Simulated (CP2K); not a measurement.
# CH5GeO (SMILES [CH3][GeH][OH]): a chain of runs, part 2 of 3

CP2K 2026.2.

**3. A structure relaxation at GFN2-xTB (run 2)**

Input file molecule.inp:

```
&GLOBAL
   PROJECT molecule
   RUN_TYPE GEO_OPT
   PRINT_LEVEL LOW
&END GLOBAL

&FORCE_EVAL
   METHOD Quickstep
   &DFT
      CHARGE 0
      MULTIPLICITY 2
      UNRESTRICTED_KOHN_SHAM T
      &QS
         METHOD XTB
         EPS_DEFAULT 1.0E-10
         &XTB
            GFN_TYPE TBLITE
            &TBLITE
               METHOD GFN2
            &END TBLITE
            CHECK_ATOMIC_CHARGES F
         &END XTB
      &END QS
      &POISSON
         PERIODIC NONE
         POISSON_SOLVER ANALYTIC
      &END POISSON
      &SCF
         SCF_GUESS ATOMIC
         EPS_SCF 1.0E-06
         MAX_SCF 150
         ADDED_MOS 2
         &DIAGONALIZATION
            ALGORITHM STANDARD
         &END DIAGONALIZATION
         &MIXING
            METHOD DIRECT_P_MIXING
            ALPHA 0.4
         &END MIXING
      &END SCF
      &PRINT
         &MOMENTS
            PERIODIC F
            REFERENCE COM
            MAX_MOMENT 1
         &END MOMENTS
         &MULLIKEN OFF
         &END MULLIKEN
         &HIRSHFELD OFF
         &END HIRSHFELD
      &END PRINT
   &END DFT
   &SUBSYS
      &CELL
         ABC [angstrom] 18.6 19.6 19.6
         PERIODIC NONE
      &END CELL
      &COORD
         C      2.013527     0.388208     1.307596
         Ge     0.882200    -0.278900    -0.139000
         O      0.160100    -1.768900     0.546400
         H      2.554407     1.278533     0.985851
         H      2.727080    -0.391834     1.582254
         H      1.401314     0.632996     2.175122
         H      1.711456    -0.682241    -1.402239
         H      0.810900    -2.337900     0.963600
      &END COORD
      &TOPOLOGY
         &CENTER_COORDINATES
         &END CENTER_COORDINATES
      &END TOPOLOGY
   &END SUBSYS
&END FORCE_EVAL

&MOTION
   &GEO_OPT
      OPTIMIZER BFGS
      MAX_ITER 100
      MAX_FORCE 4.5E-04
      RMS_FORCE 3.0E-04
   &END GEO_OPT
   &PRINT
      &TRAJECTORY
         &EACH
            GEO_OPT 1
         &END EACH
      &END TRAJECTORY
      &FORCES ON
         &EACH
            GEO_OPT 1
         &END EACH
      &END FORCES
      &RESTART OFF
      &END RESTART
      &RESTART_HISTORY OFF
      &END RESTART_HISTORY
   &END PRINT
&END MOTION
```

Started as:

```sh
$ OMP_NUM_THREADS=1 cp2k.psmp -i molecule.inp -o molecule.out
```

The log of the run:

```text
CP2K| version string:                                       CP2K version 2026.2
 CP2K| Input file name                                              molecule.inp

 GLOBAL| Basis set file name                                           BASIS_SET
 GLOBAL| Potential file name                                           POTENTIAL
 GLOBAL| Coordinate file name                                      __STD_INPUT__
 GLOBAL| Method name                                                        CP2K
 GLOBAL| Project name                                                   molecule
 GLOBAL| Run type                                                        GEO_OPT
 GLOBAL| FFT library                                                       FFTW3
 GLOBAL| Diagonalization library                                       ScaLAPACK
 GLOBAL| Global print level                                                  LOW
 GLOBAL| Total number of message passing processes                             1
 GLOBAL| Number of threads for this process                                    1
 GLOBAL| CPU model name                                                  UNKNOWN

 GENERATE|  Preliminary Number of Bonds generated:                             0
 GENERATE|  Achieved consistency in connectivity generation.

                  #####   #####        #     #   #     #       #
                 #     # #     #      #    ##### #     #   # #####  ####
                 #     # #           #       #   ###   #       #   #    #
                 #     #  #####     #        #   #  #  #   #   #   ######
                 #   # #       #   #         #   #   # #   #   #   #
                 #    #  #     #  #          #   #  #  # # #   #    #   #
                  #### #  #####  #           #   ###   ##  #   #     ###

                                   GFN2-xTB
                                 Version 0.0

 TOTAL NUMBERS AND MAXIMUM NUMBERS

  Total number of            - Atomic kinds:                                   4
                             - Atoms:                                          8
                             - Shell sets:                                    12
                             - Shells:                                        12
                             - Primitive Cartesian functions:                 42
                             - Cartesian basis functions:                     23
                             - Spherical basis functions:                     22

  Maximum angular momentum of the orbital basis functions:                     2

 SCF PARAMETERS         Density guess:                                    ATOMIC
                        --------------------------------------------------------
                        max_scf:                                             150
                        max_scf_history:                                       0
                        max_diis:                                              4
                        --------------------------------------------------------
                        eps_scf:                                        1.00E-06
                        eps_scf_history:                                0.00E+00
                        eps_diis:                                       1.00E-01
                        eps_eigval:                                     1.00E-05
                        --------------------------------------------------------
                        level_shift [a.u.]:                             0.000000
                        added MOs                                        12    2
                        --------------------------------------------------------
                        Mixing method:                           DIRECT_P_MIXING
                        --------------------------------------------------------
                        Smear method:                                FERMI_DIRAC
                        Electronic temperature [K]:                        300.0
                        Electronic temperature [a.u.]:                  9.50E-04
                        Accuracy threshold:                             1.00E-06
                        --------------------------------------------------------
                        No outer SCF

 BFGS| Use rational function optimization for step estimation:                NO
 BFGS| Use model Hessian for initial guess:                                  YES
 BFGS| Restart Hessian:                                                       NO
 BFGS| Trust radius:                                                       0.472

 *******************************************************************************
 ***                     STARTING GEOMETRY OPTIMIZATION                      ***
 ***                                   BFGS                                  ***
 *******************************************************************************

 Extrapolation method: initial_guess

 Spin 1

 Number of electrons:                                                         10
 Number of occupied orbitals:                                                 10
 Number of molecular orbitals:                                                22

 Spin 2

 Number of electrons:                                                          9
 Number of occupied orbitals:                                                  9
 Number of molecular orbitals:                                                11

 Number of orbital functions:                                                 22
 Number of independent orbital functions:                                     22

 SCF WAVEFUNCTION OPTIMIZATION

[... 73 lines left out ...]
  Step     Update method      Time    Convergence         Total energy    Change
[... 50 lines left out ...]
 OPT| Maximum step size is converged                                          NO
[... 67 lines left out ...]
 TB_DIPOLE| Dipole type                                             non-periodic
[... 79 lines left out ...]
  Electrostatic energy:                                         0.02406623559829
[... 39 lines left out ...]
 OPT| Maximum gradient is converged                                           NO
[... 61 lines left out ...]
 TB_DIPOLE| Derivative [a.u.]       0.00000000       0.00000000       0.00000000
[... 78 lines left out ...]
  Fermi energy:                                                -0.34055811898740
[... 78 lines left out ...]
  *** SCF run converged in    10 steps ***
[... 38 lines left out ...]
 OPT| Convergence limit for RMS step size                           0.0015000000
[... 64 lines left out ...]
 TB_DIPOLE| Ref. Point [Bohr]      16.51823288      18.72465708      18.07292867
[... 78 lines left out ...]
  Self-consistent dispersion energy:                           -0.00325617749242
[... 41 lines left out ...]
 OPT| Convergence limit for RMS gradient                            0.0003000000
[... 66 lines left out ...]
 OPT| Total energy [hartree]                                      -10.6609124516
[... 74 lines left out ...]
  Total energy:                                               -10.66106697496170
[... 78 lines left out ...]
  Core Hamiltonian energy:                                    -10.75882244973024
[... 37 lines left out ...]
 OPT| RMS step size is converged                                              NO
[... 64 lines left out ...]
 TB_DIPOLE| Moment [a.u.]           0.15793604       0.41792171       0.43589887
[... 78 lines left out ...]
  Non-self consistent dispersion energy:                        0.00000117644555
[... 41 lines left out ...]
 OPT| RMS gradient is converged                                               NO
[... 76 lines left out ...]
 OPT| Convergence limit for maximum step size                       0.0030000000
[... 81 lines left out ...]
  Self-consistent dispersion energy:                           -0.00322840982149
[... 41 lines left out ...]
 OPT| Convergence limit for RMS gradient                            0.0003000000
[... 64 lines left out ...]
 OPT| Total energy [hartree]                                      -10.6638607800
[... 72 lines left out ...]
  Total energy:                                               -10.66386384110700
[... 77 lines left out ...]
  Core Hamiltonian energy:                                    -10.76065408584802
[... 37 lines left out ...]
 OPT| RMS step size is converged                                              NO
[... 61 lines left out ...]
 TB_DIPOLE| Moment [a.u.]          -0.14600556       0.44658403       0.47147087
[... 75 lines left out ...]
  Non-self consistent dispersion energy:                        0.00000117446880
[... 41 lines left out ...]
 OPT| RMS gradient is converged                                              YES
[... 72 lines left out ...]
 OPT| Convergence limit for maximum step size                       0.0030000000
[... 62 lines left out ...]
  Total energy (extrapolated to T->0):                        -10.66386966610156
[... 76 lines left out ...]
  Repulsive potential energy:                                   0.08010273549805
[... 39 lines left out ...]
 OPT| Convergence limit for maximum gradient                        0.0004500000
[... 59 lines left out ...]
 TB_DIPOLE| Moment [Debye]         -0.37125515       1.14536453       1.18118316
[... 77 lines left out ...]
  Electronic entropic energy:                                  -0.00000778287359
[... 66 lines left out ...]
  Step     Update method      Time    Convergence         Total energy    Change
[... 47 lines left out ...]
 OPT| Maximum step size is converged                                          NO
[... 63 lines left out ...]
 TB_DIPOLE| Dipole type                                             non-periodic
[... 76 lines left out ...]
  Electrostatic energy:                                         0.02409961141466
[... 39 lines left out ...]
 OPT| Maximum gradient is converged                                          YES
[... 58 lines left out ...]
 TB_DIPOLE| Derivative [a.u.]       0.00000000       0.00000000       0.00000000
[... 75 lines left out ...]
  Fermi energy:                                                -0.33255251690863
[... 1 line left out ...]
  Total energy:                                               -10.66389710707728
  Total energy (extrapolated to T->0):                        -10.66389324523636

 TB_DIPOLE| Dipole type                                             non-periodic
 TB_DIPOLE| Ref. Point [Bohr]      16.56276707      18.65505858      18.17551900
 TB_DIPOLE| Moment [a.u.]          -0.13977759       0.45769331       0.46256937
 TB_DIPOLE| Moment [Debye]         -0.35527915       1.16334024       1.17573394
 TB_DIPOLE| Derivative [a.u.]       0.00000000       0.00000000       0.00000000

 ENERGY| Total FORCE_EVAL ( QS ) energy [hartree]            -10.663897107077277

 OPT| **************************************************************************
 OPT| Step number                                                             42
 OPT| Optimization method                                                   BFGS
 OPT| Total energy [hartree]                                      -10.6638971071
 OPT| Effective energy change [hartree]                            -0.0000001303
 OPT| Predicted energy change [hartree]                            -0.0000000968
 OPT| Scaling factor                                                0.0000000000
 OPT| Step size                                                     0.0022764346
 OPT| Trust radius                                                  0.4724315332
 OPT| Decrease in energy                                                     YES
 OPT| Used time [s]                                                        0.032
 OPT|
 OPT| Maximum step size                                             0.0022764346
 OPT| Convergence limit for maximum step size                       0.0030000000
 OPT| Maximum step size is converged                                         YES
 OPT|
 OPT| RMS step size                                                 0.0010556541
 OPT| Convergence limit for RMS step size                           0.0015000000
 OPT| RMS step size is converged                                             YES
 OPT|
 OPT| Maximum gradient                                              0.0000691260
 OPT| Convergence limit for maximum gradient                        0.0004500000
 OPT| Maximum gradient is converged                                          YES
 OPT|
 OPT| RMS gradient                                                  0.0000298795
 OPT| Convergence limit for RMS gradient                            0.0003000000
 OPT| RMS gradient is converged                                              YES
 OPT| **************************************************************************
 OPT| Estimated peak process memory after this step [MiB]                    141

 *******************************************************************************
 ***                    GEOMETRY OPTIMIZATION COMPLETED                      ***
 *******************************************************************************

 write_final_structure: Optimization converged, writing XYZ file gladly:
  molecule-FINAL-1_42.xyz

 write_final_structure: Optimization converged, writing CIF file gladly:
  molecule-FINAL-1_42.cif

 write_final_structure: Done!

                    Reevaluating energy at the minimum

 Extrapolation method: ASPC

 Spin 1

 Number of electrons:                                                         10
 Number of occupied orbitals:                                                 10
 Number of molecular orbitals:                                                22

 Spin 2

 Number of electrons:                                                          9
 Number of occupied orbitals:                                                 10
 Number of molecular orbitals:                                                11

 Number of orbital functions:                                                 22
 Number of independent orbital functions:                                     22

 SCF WAVEFUNCTION OPTIMIZATION

  Step     Update method      Time    Convergence         Total energy    Change
  ------------------------------------------------------------------------------
     1 TBLite/Diag 0.40E+00    0.0     0.00087125       -10.6638971071 -1.07E+01
     2 TBLite/Diag 0.40E+00    0.0     0.00000031       -10.6638971071  1.07E-14

  *** SCF run converged in     2 steps ***

  Core Hamiltonian energy:                                    -10.76067913222092
  Repulsive potential energy:                                   0.07986862434296
  Electrostatic energy:                                         0.02411008985277
  Self-consistent dispersion energy:                           -0.00323306202044
  Non-self consistent dispersion energy:                        0.00000117051107
  Correction for halogen bonding:                               0.00000000000000
  Electronic entropic energy:                                  -0.00000772370994
  Fermi energy:                                                -0.33255252591932

  Total energy:                                               -10.66389710707713
  Total energy (extrapolated to T->0):                        -10.66389324522216

 TB_DIPOLE| Dipole type                                             non-periodic
 TB_DIPOLE| Ref. Point [Bohr]      16.56276707      18.65505858      18.17551900
 TB_DIPOLE| Moment [a.u.]          -0.13977652       0.45769305       0.46257013
 TB_DIPOLE| Moment [Debye]         -0.35527645       1.16333958       1.17573589
 TB_DIPOLE| Derivative [a.u.]       0.00000000       0.00000000       0.00000000

 ENERGY| Total FORCE_EVAL ( QS ) energy [hartree]            -10.663897107077133

 MEMORY| Estimated peak process memory [MiB]                                 141

 -------------------------------------------------------------------------------
 -                                                                             -
 -                                T I M I N G                                  -
 -                                                                             -
 -------------------------------------------------------------------------------
 SUBROUTINE                       CALLS  ASD         SELF TIME        TOTAL TIME
                                MAXIMUM       AVERAGE  MAXIMUM  AVERAGE  MAXIMUM
 CP2K                                 1  1.0    0.003    0.003    1.747    1.747
 cp_geo_opt                           1  2.0    0.000    0.000    1.740    1.740
 geoopt_bfgs                          1  3.0    0.009    0.009    1.740    1.740
 cp_eval_at                          44  4.0    0.006    0.006    1.704    1.704
 qs_forces                           43  5.0    0.003    0.003    1.684    1.684
 qs_energies                         44  6.0    0.002    0.002    1.602    1.602
 scf_env_do_scf                      44  7.0    0.001    0.001    1.224    1.224
 scf_env_do_scf_inner_loop          426  8.0    0.120    0.120    1.221    1.221
 qs_scf_new_mos                     426  9.0    0.005    0.005    0.854    0.854
 cp_dbcsr_plus_fm_fm_t             1026 10.8    0.008    0.008    0.580    0.580
 dbcsr_multiply_generic            1436 12.0    0.032    0.032    0.542    0.542
 calculate_dm_sparse                940 10.0    0.003    0.003    0.535    0.535
 init_scf_run                        44  7.0    0.001    0.001    0.271    0.271
 scf_env_initial_rho_setup           44  8.0    0.001    0.001    0.263    0.263
 make_m2s                          2872 13.0    0.016    0.016    0.262    0.262
 -------------------------------------------------------------------------------

 -------------------------------------------------------------------------------
```

Wall time 2 s (1 thread of Arm Neoverse V1, shared host).

The path in brief:

```tsv
step	energy from the first frame kept (eV)	largest force (eV/Å)
1	0.0000	0.6784
3	-0.0331	0.1153
5	-0.0386	0.1472
7	-0.0444	0.3308
9	-0.0591	0.3458
11	-0.0741	0.6005
13	-0.0930	0.3406
15	-0.1138	0.4363
17	-0.1252	0.6997
19	-0.1325	0.0718
21	-0.1348	0.1405
23	-0.1374	0.1032
25	-0.1390	0.0334
27	-0.1392	0.0562
29	-0.1394	0.0158
31	-0.1395	0.0126
33	-0.1396	0.0090
35	-0.1398	0.0195
37	-0.1401	0.0260
39	-0.1403	0.0166
41	-0.1403	0.0065
43	-0.1403	0.0041
```

After the run. Bond lengths: C1–Ge2 2.060 Å, Ge2–O3 1.780 Å, C1–H4 1.083 Å, C1–H5 1.085 Å, C1–H6 1.086 Å, Ge2–H7 1.598 Å, O3–H8 0.954 Å. Angles: C1–Ge2–O3 103.4°, C1–Ge2–H7 107.4°, O3–Ge2–H7 94.0°, Ge2–C1–H4 110.1°, Ge2–C1–H5 106.6°, Ge2–C1–H6 110.9°, Ge2–O3–H8 119.6°, H4–C1–H5 110.0°, H4–C1–H6 109.4°, H5–C1–H6 109.8°.

(Continued in part 3 of 3.)
